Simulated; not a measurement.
# RPA@PBE/aug-cc-pVDZ run of GaCl2O (SMILES [O][Ga]([Cl])[Cl])

What is the electronic atomisation energy of GaCl2O at RPA@PBE/aug-cc-pVDZ? 

Program for the calculation: unnamed code.

47 further runs of the same task are left out: 5 that didn't finish, 42 set aside as unsound or not needed.

## (1) The system as given

GaCl2O has 4 atoms, charge 0, and is taken as a doublet. As SMILES, `[O][Ga]([Cl])[Cl]`. The coordinates come from a PBE0-D4/def2-TZVP relaxation.

Bond lengths: O1–Ga2 1.794 Å, Ga2–Cl3 2.110 Å, Ga2–Cl4 2.110 Å. Angles: O1–Ga2–Cl3 118.5°, O1–Ga2–Cl4 118.5°, Cl3–Ga2–Cl4 123.0°.

## (2) The energy at RPA@PBE/aug-cc-pVDZ

File run.yaml:

```yaml
crystal:
  periodic: [false, false, false]
  atoms:
    - {symbol: O, position_ang: [0.746300, 1.055700, 1.312100]}
    - {symbol: Ga, position_ang: [0.035800, 0.016900, 0.034200]}
    - {symbol: Cl, position_ang: [0.760400, -1.952900, -0.180900]}
    - {symbol: Cl, position_ang: [-1.486800, 0.819800, -1.185700]}
basis:
  gaussian:
    orbitals: aug-cc-pVDZ
magnetization:
  spin_polarized: true
  initial_magnetization: 1
hamiltonian:
  xc: {name: PBE}
correlation:
  method: rpa
  frozen_orbitals: {Cl: 5, Ga: 9, O: 1}
accuracy: high
```

Launch:

```sh
$ dft run run.yaml --threads 1 --pin off --max-ram 3480MiB --events-out events.jsonl --progress --plain --runs-dir runs
```

The program printed:

```text
Warning: RAYON_NUM_THREADS=1 ignored (pool sized by the plan → 1); use --threads N
Functional definition: PBE
  name "PBE"
  parameter kappa = 0.804
  parameter beta = 0.06672455060314922
  exchange = pbe_x(kappa = kappa, mu = beta*pi^2/3)
  correlation = pbe_c(beta = beta)
2216 factors; integrals over basis functions are off by at most 3.7e-9 eV
mean field evaluation 1: about -79432.4541 eV, gradient 5.9e1 eV
mean field evaluation 2: about -79432.4550 eV, gradient 5.9e1 eV
mean field evaluation 4: about -79449.3484 eV, gradient 2.1e1 eV
mean field evaluation 8: about -79451.0615 eV, gradient 1.8e0 eV
mean field evaluation 16: about -79451.0809 eV, gradient 2.2e-4 eV
mean field evaluation 32: about -79443.0262 eV, gradient 3.0e1 eV
mean field evaluation 64: about -79450.7845 eV, gradient 2.2e-1 eV
mean field evaluation 96: about -79445.0065 eV, gradient 4.0e0 eV
mean field evaluation 128: about -79451.0800 eV, gradient 3.8e-1 eV
mean field -79451.08094165 eV, -2919.7733707287 hartree, gradient 9.8e-8 eV, S^2 0.753882; 7 other end points of the search recorded, 0 dependent functions left out
20 core orbitals not correlated: weight in the atoms' cores, before any rotation towards them, 1.000 or more for the frozen orbitals, at most 0.000 for the correlated occupied ones
reference -79379.42033958 eV, -2917.1398921761 hartree; 17, 16 occupied and 76, 77 virtual orbitals, 2216 factors
Total energy: -79402.75994214 eV, -2917.9976067499 hartree
```

Wall time 81 s (1 thread of Arm Neoverse V2, shared host); peak memory 0.53 GiB.

## (3) The Cl atom, same level

File job.yaml:

```yaml
crystal:
  periodic: [false, false, false]
  atoms:
    - {symbol: Cl, position_ang: [0.000000, 0.000000, 0.000000]}
basis:
  gaussian:
    orbitals: aug-cc-pVDZ
magnetization:
  spin_polarized: true
  initial_magnetization: 1
hamiltonian:
  xc: pbe
correlation:
  method: rpa
  frozen_orbitals: {Cl: 5}
total_charge: 0
accuracy: high
```

Run the same way, it converges to -459.68648 Eh (log not shown).

## (4) The Ga atom, same level

File job.yaml:

```yaml
crystal:
  periodic: [false, false, false]
  atoms:
    - symbol: Ga
      position_ang: [0.000000, 0.000000, 0.000000]
basis:
  gaussian: {orbitals: aug-cc-pVDZ}
magnetization: {spin_polarized: true, initial_magnetization: 1}
hamiltonian: {xc: pbe}
correlation: {method: rpa, frozen_orbitals: {Ga: 9}}
accuracy: high
```

Run the same way, it converges to -1923.29584 Eh (log not shown).

## (5) The O atom, same level

File input.yaml:

```yaml
basis:
  gaussian:
    orbitals: aug-cc-pVDZ
crystal:
  periodic: [false, false, false]
  atoms:
    - {symbol: O, position_ang: [0.000000, 0.000000, 0.000000]}
correlation:
  method: rpa
  frozen_orbitals: {O: 1}
magnetization:
  spin_polarized: true
  initial_magnetization: 2
hamiltonian:
  xc: {name: PBE}
accuracy: high
```

Run the same way, it converges to -75.00187 Eh (log not shown).

## (6) Results

Level: RPA@PBE/aug-cc-pVDZ, 20 core orbitals frozen.

| quantity | value |
| --- | --- |
| molecule: total energy | -2917.99761 Eh |
| molecule: RPA correlation energy (valence) | -857.7 mEh |
| molecule: ⟨S²⟩ of the reference determinant | 0.754 |
| Cl atom: total energy | -459.68648 Eh |
| Cl atom: RPA correlation energy (valence) | -219.2 mEh |
| Cl atom: ⟨S²⟩ of the reference determinant | 0.752 |
| Ga atom: total energy | -1923.29584 Eh |
| Ga atom: RPA correlation energy (valence) | -117.8 mEh |
| Ga atom: ⟨S²⟩ of the reference determinant | 0.752 |
| O atom: total energy | -75.00187 Eh |
| O atom: RPA correlation energy (valence) | -209.9 mEh |
| O atom: ⟨S²⟩ of the reference determinant | 2.003 |
| electronic atomisation energy | 8.897 eV |

What this shows: Taking the molecule apart into free atoms costs 8.90 eV (205 kcal/mol), before zero-point energy and without spin-orbit coupling.
